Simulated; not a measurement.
# CaAl4O: what a guessed cell relaxes into, part 2 of 4

Aim: relax a trial structure of CaAl4O and see where it ends.

DFT PBE, scalar-relativistic, plane waves, PAW.

**4. Coarse relaxation**

Input file input.yaml:

```yaml
crystal:
  lattice:
    - [0.0, 4.55704998, 4.55704998]
    - [4.55704998, 0.0, 4.55704998]
    - [4.55704998, 4.55704998, 0.0]
  atoms:
    - { symbol: Ca, position: [0.75, 0.75, 0.75] }
    - { symbol: Ca, position: [0.5, 0.5, 0.5] }
    - { symbol: Al, position: [0.625, 0.625, 0.625] }
    - { symbol: Al, position: [0.625, 0.625, 0.125] }
    - { symbol: Al, position: [0.625, 0.125, 0.625] }
    - { symbol: Al, position: [0.125, 0.625, 0.625] }
    - { symbol: Al, position: [0.125, 0.125, 0.125] }
    - { symbol: Al, position: [0.125, 0.125, 0.625] }
    - { symbol: Al, position: [0.125, 0.625, 0.125] }
    - { symbol: Al, position: [0.625, 0.125, 0.125] }
    - { symbol: O, position: [0.0, 0.0, 0.0] }
    - { symbol: O, position: [0.25, 0.25, 0.25] }
basis:
  ecutwfc: 420
kpoints:
  mp_grid: { grid: [4, 4, 4] }
hamiltonian:
  xc: pbe
scf:
  occupations: { method: gaussian, width: 0.1 }
  lower_state_search: "off"
output:
  forces: true
  stress: true
  eigenvalues: true
relax:
  adjacent_minimum: "off"
  f_tol: 0.04
  max_steps: 70
  cell: { stress_tol: 0.4 }
```

Command:

```bash
dft run input.yaml --threads 1 --pin off --max-ram 2560MiB --backend cpu --events-out ev --progress --plain --runs-dir out
```

The program printed:

```text
Warning: RAYON_NUM_THREADS=1 ignored (pool sized by the plan → 1); use --threads N
Engine: dft, x86_64-unknown-linux-gnu
Pseudopotentials: kind: paw
Pseudopotential: Ca, paw, valence charge 10, recommended cutoff 420 eV (normal), Ca.paw
Pseudopotential: Al, paw, valence charge 3, recommended cutoff 420 eV (normal), Al.paw
Pseudopotential: O, paw, valence charge 6, recommended cutoff 420 eV (normal), O.paw
Functional definition: PBE
  parameter kappa = 0.804
  parameter beta = 0.06672455060314922
  exchange = pbe_x(kappa = kappa, mu = beta*pi^2/3)
  correlation = pbe_c(beta = beta)
Crystal: 12 atoms, lattice volume = 189.270 Å³
Basis set: ecut = 420 eV, 3695 PW (Γ), exchange–correlation on 90×90×90 points (8 copies of the dense FFT grid, shifted against one another)
Bands: 40, of which v1, the nominal top of the filled ones, is band 28 counted from 1 (27 counted from 0)
Symmetry: 48 space group operations
Space group: Fd-3m (ITA 227), of the structure as read, at distance tolerance 5.7e-5 Å
k-points: 8 of 64
Non-local potential: Ca, projectors of the file, l = 0: 3, l = 1: 2, l = 2: 2
Non-local potential: Al, projectors of the file, l = 0: 2, l = 1: 2, l = 2: 1
Non-local potential: O, projectors of the file, l = 0: 2, l = 1: 2, l = 2: 1
PAW form: soft (Blöchl's): semilocal exchange-correlation on the pseudo side does not see the compensation charge
PAW one-centre angular grid: Ca, 110 points (default); XC on 64 Gauss nodes
PAW one-centre angular grid: Al, 110 points (default); XC on 64 Gauss nodes
PAW one-centre angular grid: O, 110 points (default); XC on 64 Gauss nodes
Initial density: superposition of atomic densities (neutral atoms: chi_scale 0, normalization atom), corrected by the library's trained network
Initial wavefunctions: pseudopotential atomic-orbital guess
Functional: x = pbe(κ = 0.804, μ = 0.2195149727645171), c = pbe(β = 0.06672455060314922)
SCF iter   1: F=—  HF=-9041.175313 eV  |F-HF|=—  |Δ(HF+E_count)|=         —  Δρ=9.03e-3  dr2=1.82e-1  ethr=1.77e-3  ⟨swp⟩=10.1  Hψ=1956  notcnv=0
preconditioner: auto → Kerker (q_TF=auto, 2.227 Å⁻¹)  [metal: Δε(μ)=0.113 eV  Ē_g=6.110 eV  σ=0.100 eV  W_gap=0.50  n_scr=26 (ndim 8)  ℏωp=16.2 eV  f_vac=0.000  D(μ)=5.24/eV (n_scr^D=26)]
SCF iter   2: F=—  HF=-9041.154508 eV  |F-HF|=—  |Δ(HF+E_count)|=   2.08e-2  Δρ=4.55e-3  dr2=2.24e-2  ethr=3.26e-4  ⟨swp⟩=2.0  Hψ=561  notcnv=0  defer=30
preconditioner: auto → Resta (q_TF=auto, 2.227 Å⁻¹)  ε∞=7.8  [insulator: Δε(μ)=0.147 eV  Ē_g=6.190 eV  σ=0.100 eV  W_gap=0.56  n_scr=26 (ndim 8)  ℏωp=16.2 eV  f_vac=0.000  D(μ)=3.79/eV (n_scr^D=14)  ε∞_Penn≈7.8]
SCF iter   3: F=—  HF=-9041.153959 eV  |F-HF|=—  |Δ(HF+E_count)|=   5.48e-4  Δρ=2.23e-3  dr2=7.57e-3  ethr=3.99e-5  ⟨swp⟩=2.0  Hψ=306  notcnv=0  defer=30
SCF iter   4: F=—  HF=-9041.153912 eV  |F-HF|=—  |Δ(HF+E_count)|=   4.76e-5  Δρ=6.05e-4  dr2=7.70e-4  ethr=1.35e-5  ⟨swp⟩=2.8  Hψ=477  notcnv=0  defer=30
SCF iter   5: F=—  HF=-9041.153780 eV  |F-HF|=—  |Δ(HF+E_count)|=   1.32e-4  Δρ=1.72e-4  dr2=8.09e-5  ethr=1.38e-6  ⟨swp⟩=2.0  Hψ=457  notcnv=0  defer=30
SCF iter   6: F=—  HF=-9041.153921 eV  |F-HF|=—  |Δ(HF+E_count)|=   1.41e-4  Δρ=3.33e-5  dr2=2.72e-6  ethr=1.45e-7  ⟨swp⟩=2.2  Hψ=381  notcnv=0  defer=30
SCF iter   7: F=—  HF=-9041.153921 eV  |F-HF|=—  |Δ(HF+E_count)|=   9.21e-8  Δρ=1.15e-5  dr2=3.06e-7  ethr=4.86e-9  ⟨swp⟩=2.1  Hψ=404  notcnv=0  defer=30
SCF iter   8: F=-9041.153921 eV  HF=-9041.153921 eV  |F-HF|=5.40e-9  |Δ(HF+E_count)|=  7.77e-10  Δρ=1.41e-6  dr2=8.12e-9  ethr=1.79e-10  ⟨swp⟩=10.0  Hψ=1377  notcnv=0
SCF 1 converged in 8 iterations: F = -9041.153921 eV  dr2 = 8.12e-9
relax step   1: F+E_penalty+E_count = -9041.15392091 eV  Δ(F+E_penalty+E_count) = +0.000e0 eV  max|allowed force component| = 2.101e-17 eV/Å  Δτ_max = 0.0000 Å  P = +23.274 GPa  Ω = 189.270 Å³  (8 SCF iters, dr2 threshold 1.00e-7 eV, accepted)
Crystal: 12 atoms, lattice volume = 218.322 Å³
Basis set: ecut = 420 eV, 4279 PW (Γ), exchange–correlation on 90×90×90 points (8 copies of the dense FFT grid, shifted against one another)
Initial density: handed on by an earlier stage of this run
Initial wavefunctions: those handed on with the density
SCF iter   1: F=—  HF=-9046.317502 eV  |F-HF|=—  |Δ(HF+E_count)|=         —  Δρ=3.59e-2  dr2=1.40e1  ethr=3.10e-3  ⟨swp⟩=9.1  Hψ=1483  notcnv=0
preconditioner: auto → Kerker (q_TF=auto, 2.175 Å⁻¹)  [metal: Δε(μ)=0.056 eV  Ē_g=6.085 eV  σ=0.100 eV  W_gap=0.31  n_scr=26 (ndim 8)  ℏωp=15.1 eV  f_vac=0.000  D(μ)=5.58/eV (n_scr^D=26)]
SCF iter   2: F=—  HF=-9044.462895 eV  |F-HF|=—  |Δ(HF+E_count)|=    1.85e0  Δρ=1.71e-2  dr2=1.11e0  ethr=3.10e-3  ⟨swp⟩=3.1  Hψ=624  notcnv=0  defer=32
SCF iter   3: F=—  HF=-9044.255828 eV  |F-HF|=—  |Δ(HF+E_count)|=   2.07e-1  Δρ=7.16e-3  dr2=3.73e-1  ethr=1.98e-3  ⟨swp⟩=2.1  Hψ=594  notcnv=0  defer=28
SCF iter   4: F=—  HF=-9044.198306 eV  |F-HF|=—  |Δ(HF+E_count)|=   5.75e-2  Δρ=3.12e-3  dr2=2.69e-2  ethr=6.67e-4  ⟨swp⟩=2.5  Hψ=416  notcnv=0  defer=28
SCF iter   5: F=—  HF=-9044.191635 eV  |F-HF|=—  |Δ(HF+E_count)|=   6.67e-3  Δρ=1.06e-3  dr2=6.26e-3  ethr=4.80e-5  ⟨swp⟩=2.4  Hψ=608  notcnv=0  defer=28
SCF iter   6: F=—  HF=-9044.191715 eV  |F-HF|=—  |Δ(HF+E_count)|=   8.03e-5  Δρ=7.99e-4  dr2=4.70e-3  ethr=1.12e-5  ⟨swp⟩=2.4  Hψ=440  notcnv=0  defer=28
SCF iter   7: F=—  HF=-9044.191152 eV  |F-HF|=—  |Δ(HF+E_count)|=   5.63e-4  Δρ=2.05e-4  dr2=2.95e-4  ethr=8.39e-6  ⟨swp⟩=1.9  Hψ=316  notcnv=0  defer=28
SCF iter   8: F=—  HF=-9044.191136 eV  |F-HF|=—  |Δ(HF+E_count)|=   1.60e-5  Δρ=2.07e-5  dr2=1.21e-6  ethr=2.14e-9  ⟨swp⟩=12.2  Hψ=1926  notcnv=0
SCF iter   9: F=-9044.191135 eV  HF=-9044.191136 eV  |F-HF|=4.22e-7  |Δ(HF+E_count)|=   5.22e-8  Δρ=8.41e-6  dr2=4.83e-7  ethr=2.14e-9  ⟨swp⟩=4.0  Hψ=819  notcnv=0
SCF 2 converged in 9 iterations: F = -9044.191135 eV  dr2 = 4.83e-7
relax step   2: F+E_penalty+E_count = -9044.19113547 eV  Δ(F+E_penalty+E_count) = -3.037e0 eV  max|allowed force component| = 9.608e-17 eV/Å  Δτ_max = 0.0000 Å  P = +11.952 GPa  Ω = 218.322 Å³  energy of the carried Pulay correction = -2.718e-2 eV  (9 SCF iters, dr2 threshold 1.20e-6 eV, accepted)
Crystal: 12 atoms, lattice volume = 250.204 Å³
Basis set: ecut = 420 eV, 4909 PW (Γ), exchange–correlation on 90×90×90 points (8 copies of the dense FFT grid, shifted against one another)
SCF iter   1: F=—  HF=-9047.947037 eV  |F-HF|=—  |Δ(HF+E_count)|=         —  Δρ=3.27e-2  dr2=1.35e1  ethr=3.10e-3  ⟨swp⟩=8.5  Hψ=1458  notcnv=0
preconditioner: auto → Kerker (q_TF=auto, 2.126 Å⁻¹)  [metal: Δε(μ)=0.080 eV  Ē_g=5.509 eV  σ=0.100 eV  W_gap=0.41  n_scr=50 (ndim 8)  ℏωp=14.1 eV  f_vac=0.000  D(μ)=7.74/eV (n_scr^D=58)]
SCF iter   2: F=—  HF=-9046.183212 eV  |F-HF|=—  |Δ(HF+E_count)|=    1.76e0  Δρ=1.84e-2  dr2=1.19e0  ethr=3.10e-3  ⟨swp⟩=3.1  Hψ=642  notcnv=0  defer=25
SCF iter   3: F=—  HF=-9045.943884 eV  |F-HF|=—  |Δ(HF+E_count)|=   2.39e-1  Δρ=7.16e-3  dr2=2.03e-1  ethr=2.13e-3  ⟨swp⟩=2.0  Hψ=434  notcnv=0  defer=19
SCF iter   4: F=—  HF=-9045.894313 eV  |F-HF|=—  |Δ(HF+E_count)|=   4.96e-2  Δρ=1.42e-3  dr2=1.30e-2  ethr=3.62e-4  ⟨swp⟩=2.0  Hψ=521  notcnv=0  defer=19
SCF iter   5: F=—  HF=-9045.894329 eV  |F-HF|=—  |Δ(HF+E_count)|=   1.60e-5  Δρ=6.72e-4  dr2=2.71e-3  ethr=2.33e-5  ⟨swp⟩=2.8  Hψ=454  notcnv=0  defer=19
SCF iter   6: F=—  HF=-9045.894309 eV  |F-HF|=—  |Δ(HF+E_count)|=   2.00e-5  Δρ=2.35e-4  dr2=3.82e-4  ethr=4.85e-6  ⟨swp⟩=2.0  Hψ=357  notcnv=0  defer=19
SCF iter   7: F=—  HF=-9045.894245 eV  |F-HF|=—  |Δ(HF+E_count)|=   6.33e-5  Δρ=3.74e-5  dr2=7.27e-6  ethr=6.82e-7  ⟨swp⟩=2.0  Hψ=397  notcnv=0  defer=19
SCF iter   8: F=-9045.894245 eV  HF=-9045.894245 eV  |F-HF|=3.54e-8  |Δ(HF+E_count)|=   7.40e-8  Δρ=9.07e-6  dr2=3.66e-7  ethr=2.14e-9  ⟨swp⟩=12.4  Hψ=1575  notcnv=0
SCF 3 converged in 8 iterations: F = -9045.894245 eV  dr2 = 3.66e-7
relax step   3: F+E_penalty+E_count = -9045.89424537 eV  Δ(F+E_penalty+E_count) = -1.703e0 eV  max|allowed force component| = 6.368e-17 eV/Å  Δτ_max = 0.0000 Å  P = +6.080 GPa  Ω = 250.204 Å³  energy of the carried Pulay correction = -5.290e-2 eV  (8 SCF iters, dr2 threshold 1.20e-6 eV, accepted)
[... 14 lines left out ...]
relax step   4: F+E_penalty+E_count = -9046.65293178 eV  Δ(F+E_penalty+E_count) = -7.587e-1 eV  max|allowed force component| = 7.826e-17 eV/Å  Δτ_max = 0.0000 Å  P = +1.495 GPa  Ω = 285.049 Å³  energy of the carried Pulay correction = -7.715e-2 eV  (10 SCF iters, dr2 threshold 1.20e-6 eV, accepted)
[... 12 lines left out ...]
relax step   5: F+E_penalty+E_count = -9046.71682135 eV  Δ(F+E_penalty+E_count) = -6.389e-2 eV  max|allowed force component| = 7.748e-17 eV/Å  Δτ_max = 0.0000 Å  P = +0.239 GPa  Ω = 298.583 Å³  energy of the carried Pulay correction = -8.566e-2 eV  (8 SCF iters, dr2 threshold 1.20e-6 eV, accepted)
[... 12 lines left out ...]
relax step   6: F+E_penalty+E_count = -9047.53015425 eV  Δ(F+E_penalty+E_count) = -8.133e-1 eV  max|allowed force component| = 8.134e-17 eV/Å  Δτ_max = 0.0000 Å  P = +2.862 GPa  Ω = 298.583 Å³  stress off target by 2.86e0 GPa  SCF on the basis re-selected at this cell (its energy is not comparable with the rows above)  (7 SCF iters)
[... 15 lines left out ...]
relax step   7: F+E_penalty+E_count = -9047.93802321 eV  Δ(F+E_penalty+E_count) = -4.079e-1 eV  max|allowed force component| = 9.252e-17 eV/Å  Δτ_max = 0.0000 Å  P = +0.701 GPa  Ω = 338.732 Å³  energy of the carried Pulay correction = -3.989e-2 eV  (9 SCF iters, dr2 threshold 1.20e-6 eV, accepted)
[... 14 lines left out ...]
relax step   8: F+E_penalty+E_count = -9047.92681158 eV  Δ(F+E_penalty+E_count) = +1.121e-2 eV  max|allowed force component| = 1.129e-16 eV/Å  Δτ_max = 0.0000 Å  P = -0.415 GPa  Ω = 361.158 Å³  energy of the carried Pulay correction = -6.719e-2 eV  (9 SCF iters, dr2 threshold 1.20e-6 eV, accepted)
[... 12 lines left out ...]
relax step   9: F+E_penalty+E_count = -9047.94928440 eV  Δ(F+E_penalty+E_count) = -2.247e-2 eV  max|allowed force component| = 1.426e-16 eV/Å  Δτ_max = 0.0000 Å  P = -0.026 GPa  Ω = 352.480 Å³  energy of the carried Pulay correction = -5.697e-2 eV  (7 SCF iters, dr2 threshold 4.31e-7 eV, accepted)
iter 1 solved again at ethr=2.50e-5 eV; its pass at ethr=3.10e-3 eV (dr2=1.40e-2 eV) is discarded
SCF iter   1: F=—  HF=-9048.021410 eV  |F-HF|=—  |Δ(HF+E_count)|=         —  Δρ=8.63e-4  dr2=8.37e-4  ethr=2.50e-5  ⟨swp⟩=2.1  Hψ=2543  notcnv=0
eigensolver tolerance schedule: the retry pair's looser diagonalisation over-reported the residual by 15.74 of it (diagonalisation noise at 0.15 of the residual, at the tolerance the schedule requests for it); recorded, not acted on — ethr = c·dr2/N_el stays at c = 1.0e-1
preconditioner: auto → Kerker (q_TF=auto, 2.008 Å⁻¹)  [metal: Δε(μ)=0.041 eV  Ē_g=3.894 eV  σ=0.100 eV  W_gap=0.22  n_scr=58 (ndim 8)  ℏωp=11.9 eV  f_vac=0.000  D(μ)=10.53/eV (n_scr^D=64)]
SCF iter   2: F=—  HF=-9048.021957 eV  |F-HF|=—  |Δ(HF+E_count)|=   5.47e-4  Δρ=3.66e-4  dr2=6.67e-5  ethr=1.49e-6  ⟨swp⟩=2.0  Hψ=435  notcnv=0
SCF iter   3: F=—  HF=-9048.022183 eV  |F-HF|=—  |Δ(HF+E_count)|=   2.26e-4  Δρ=7.44e-5  dr2=3.10e-6  ethr=1.19e-7  ⟨swp⟩=2.0  Hψ=480  notcnv=0
SCF iter   4: F=—  HF=-9048.022148 eV  |F-HF|=—  |Δ(HF+E_count)|=   3.55e-5  Δρ=7.50e-6  dr2=9.35e-8  ethr=5.54e-9  ⟨swp⟩=2.0  Hψ=483  notcnv=0
SCF iter   5: F=—  HF=-9048.022148 eV  |F-HF|=—  |Δ(HF+E_count)|=   7.67e-8  Δρ=1.65e-6  dr2=2.97e-8  ethr=1.67e-10  ⟨swp⟩=2.0  Hψ=476  notcnv=0
SCF iter   6: F=-9048.022148 eV  HF=-9048.022148 eV  |F-HF|=1.90e-9  |Δ(HF+E_count)|=   1.36e-9  Δρ=6.44e-7  dr2=3.81e-9  ethr=1.37e-11  ⟨swp⟩=5.1  Hψ=1247  notcnv=0
SCF 10 converged in 6 iterations: F = -9048.022148 eV  dr2 = 3.81e-9
relax step  10: F+E_penalty+E_count = -9048.02214801 eV  Δ(F+E_penalty+E_count) = -7.286e-2 eV  max|allowed force component| = 1.993e-16 eV/Å  Δτ_max = 0.0000 Å  P = +0.157 GPa  Ω = 352.480 Å³  stress off target by 1.57e-1 GPa  SCF on the basis re-selected at this cell (its energy is not comparable with the rows above)  (6 SCF iters)
basis re-selected at this cell: Δ(F+E_penalty+E_count) = -7.286e-2 eV, ΔP = +0.182 GPa vs the last step (what re-selecting the basis moved, of the pressure what is left beyond the Pulay correction that the steps carried, after the strain that the cell walked since its last selection, with what the two solves' SCF thresholds leave and, on support functions, any second-order correction that the steps lacked; it is no measure of the basis error at this ecutwfc). This SCF's stress stands 1.57e-1 GPa from its target on what of the cell is left free (relax.cell.stress_tol is 4.00e-1 GPa) and its largest allowed force component is 1.99e-16 eV/Å (relax.f_tol is 4.00e-2 eV/Å): within both
SCF converged after 6 iterations
Free energy (F): -9048.022148 eV
Harris-Foulkes:  -9048.022148 eV  (|F-HF|=1.90e-9)
Internal energy: -9047.969612 eV  (E = F + TS)
E sigma→0 (E₀):  -9047.995880 eV
Entropy (-TS):   -0.052536 eV (-4.378 meV/atom)
Fermi energy:    2.683948 eV
--- Per-component energies (eV) ---
  E_band       = -438.416363
  E_kinetic    = 1048.982611
  E_local      = -3305.260083  (includes V_loc(G=0)·N_el)
  E_nonlocal   = 317.687756
  E_hartree    = 1228.227126
  E_xc         = -715.793175
  E_vxc        = -729.770970  (∫ρ·V_xc dr)
  E_paw        = -5767.888323  (= ΣΔE_a)
  E_vpaw       = -226.512724  (= ΣTr[D̂ρ^β])
  E_aug_tail   = 0.004542  (compensation charges beyond the density's cutoff)
  E_ewald      = -1853.930067
  E_smearing   = -0.052536  (= −TS)
  E_closure    = -0.000000  (closes the sum)
  Σ components = -9048.022148   (vs F -9048.022148, Δ=0.00e0)
--- Forces (eV/Å), atoms counted from 1 ---
  atom   1  Ca    -0.00000000    -0.00000000    -0.00000000
  atom   2  Ca     0.00000000     0.00000000     0.00000000
  atom   3  Al     0.00000000     0.00000000    -0.00000000
  atom   4  Al     0.00000000     0.00000000     0.00000000
  atom   5  Al     0.00000000    -0.00000000    -0.00000000
  atom   6  Al     0.00000000    -0.00000000    -0.00000000
  atom   7  Al    -0.00000000     0.00000000    -0.00000000
  atom   8  Al    -0.00000000     0.00000000     0.00000000
  atom   9  Al    -0.00000000     0.00000000     0.00000000
  atom  10  Al    -0.00000000    -0.00000000     0.00000000
  atom  11  O     -0.00000000    -0.00000000    -0.00000000
  atom  12  O      0.00000000     0.00000000     0.00000000
  max |Σ_I F_I| component: 5.09e-17 eV/Å
--- Stress (GPa, compression-positive) ---
        0.156551      -0.000000      -0.000000
       -0.000000       0.156551      -0.000000
       -0.000000      -0.000000       0.156551
  P = ⅓ Tr σ = 0.1566 GPa (1.566 kbar)
--- Band table (eV; the first three rows and the last of 8) ---
  k-point 0: bands = ["-38.2396", "-38.2363", "-19.4937", "-19.4937", "-19.4937", "-19.4734", "-19.4734", "-19.4734", "-14.0376", "-13.9985", "-3.2061", "-1.6660", "-1.6660", "-1.6660", "-0.8311", "-0.8311", "-0.8311", "-0.4399", "-0.4399", "-0.4399", "0.2342", "1.3467", "1.3467", "1.3960", "1.8029", "1.8029", "1.8029", "2.6487", "2.6487", "2.6487", "3.8036", "3.8036", "3.8036", "4.6136", "4.6136", "4.7432", "4.7432", "4.7432", "5.2988", "5.2988"]
  k-point 1: bands = ["-38.2392", "-38.2367", "-19.4939", "-19.4939", "-19.4918", "-19.4753", "-19.4732", "-19.4732", "-14.0335", "-14.0026", "-3.0688", "-1.8572", "-1.6567", "-1.6567", "-1.0043", "-0.9648", "-0.9648", "-0.4474", "-0.3621", "-0.3621", "0.0921", "1.5664", "1.5664", "1.8010", "1.9068", "1.9068", "2.1756", "2.5646", "2.6886", "2.6886", "3.6317", "3.7838", "3.7838", "3.8798", "3.8798", "4.6816", "4.6816", "4.8277", "5.3989", "5.3989"]
  k-point 2: bands = ["-38.2388", "-38.2371", "-19.4940", "-19.4940", "-19.4892", "-19.4779", "-19.4731", "-19.4731", "-14.0278", "-14.0082", "-2.8642", "-2.1222", "-1.6385", "-1.6385", "-1.0918", "-1.0918", "-1.0202", "-0.8121", "-0.2836", "-0.2836", "0.4612", "1.6354", "1.7405", "1.7405", "2.1900", "2.1900", "2.2586", "2.5217", "2.5217", "3.3464", "3.5007", "3.5946", "3.5946", "3.8107", "3.8107", "4.5345", "4.5752", "4.5752", "5.0331", "5.0331"]
  k-point 7: bands = ["-38.2380", "-38.2380", "-19.4943", "-19.4943", "-19.4836", "-19.4836", "-19.4728", "-19.4728", "-14.0180", "-14.0180", "-2.4467", "-2.4467", "-1.7656", "-1.7656", "-1.3221", "-1.3221", "-0.7139", "-0.7139", "-0.1990", "-0.1990", "0.7254", "0.7254", "2.0150", "2.0150", "2.5711", "2.5711", "2.8133", "2.8133", "2.9858", "2.9858", "3.1862", "3.1862", "3.3555", "3.3555", "3.7551", "3.7551", "5.0803", "5.0803", "5.2472", "5.2472"]
--- Relaxed structure (8 steps of the walk, 8 accepted, 2 SCFs on fresh bases) ---
  F+E_penalty+E_count = -9048.02214801 eV   max|allowed force component| = 1.993e-16 eV/Å   (the final SCF, on the basis selected at the relaxed cell)
  cell:  # Å, volume = 352.4797 Å³
    - [-3.025374284271568e-34, 5.606623245185678, 5.606623245185678]
    - [5.606623245185678, 6.604875711614891e-33, 5.606623245185678]
    - [5.606623245185678, 5.606623245185678, 3.3852377943550076e-33]
  atoms:
    - { symbol: Ca, position: [0.75, 0.75, 0.75] }
    - { symbol: Ca, position: [0.49999999999999994, 0.49999999999999994, 0.49999999999999994] }
    - { symbol: Al, position: [0.625, 0.625, 0.625] }
    - { symbol: Al, position: [0.625, 0.625, 0.125] }
    - { symbol: Al, position: [0.625, 0.125, 0.625] }
    - { symbol: Al, position: [0.125, 0.625, 0.625] }
    - { symbol: Al, position: [0.12499999999999999, 0.12499999999999999, 0.12499999999999999] }
    - { symbol: Al, position: [0.12499999999999999, 0.12499999999999999, 0.625] }
    - { symbol: Al, position: [0.125, 0.625, 0.125] }
    - { symbol: Al, position: [0.625, 0.125, 0.125] }
    - { symbol: O, position: [7.62516103468921e-34, -6.867038118696224e-34, -1.4908680663369e-33] }
    - { symbol: O, position: [0.24999999999999997, 0.24999999999999997, 0.24999999999999997] }
```

Wall time 2.3 min (1 thread of Intel Xeon at 2.50GHz (Skylake/Cascade Lake), shared host); peak memory 0.58 GiB.

Relaxation path:

| step | E - E(step 1) (eV/cell) | largest force component (eV/Å) | pressure (GPa) | volume (Å³) |
| --- | --- | --- | --- | --- |
| 1 | 0.0000 | 0.0000 | 23.27 | 189.27 |
| 2 | -3.0372 | 0.0000 | 11.95 | 218.32 |
| 3 | -4.7403 | 0.0000 | 6.08 | 250.20 |
| 4 | -5.4990 | 0.0000 | 1.49 | 285.05 |
| 5 | -5.5629 | 0.0000 | 0.24 | 298.58 |
| 6 | -6.3762 | 0.0000 | 2.86 | 298.58 |
| 7 | -6.7841 | 0.0000 | 0.70 | 338.73 |
| 8 | -6.7729 | 0.0000 | -0.42 | 361.16 |
| 9 | -6.7954 | 0.0000 | -0.03 | 352.48 |
| 10 | -6.8682 | 0.0000 | 0.16 | 352.48 |

Step 1 is the start. Steps 6, 10 each repeat the geometry before them on a plane-wave basis chosen anew, so the energy can jump there without any move. The walk judges its steps with a correction for the finite basis (Pulay term) that this column leaves out, so accepted steps can climb here and lower ones be refused.

|  | before | after | change |
| --- | --- | --- | --- |
| a (Å) | 6.445 | 7.929 | +23.0 % |
| b (Å) | 6.445 | 7.929 | +23.0 % |
| c (Å) | 6.445 | 7.929 | +23.0 % |
| volume (Å³/atom) | 15.77 | 29.37 | +86.2 % |
| shortest distance (Å) | 1.973 | 2.428 | +23.0 % |
| space group (0.01 Å) | Fd-3m | Fd-3m | same |

Forces and stress were held to the start's 48 operations: a distortion of lower symmetry was not tested.

(Continued in part 3 of 4.)
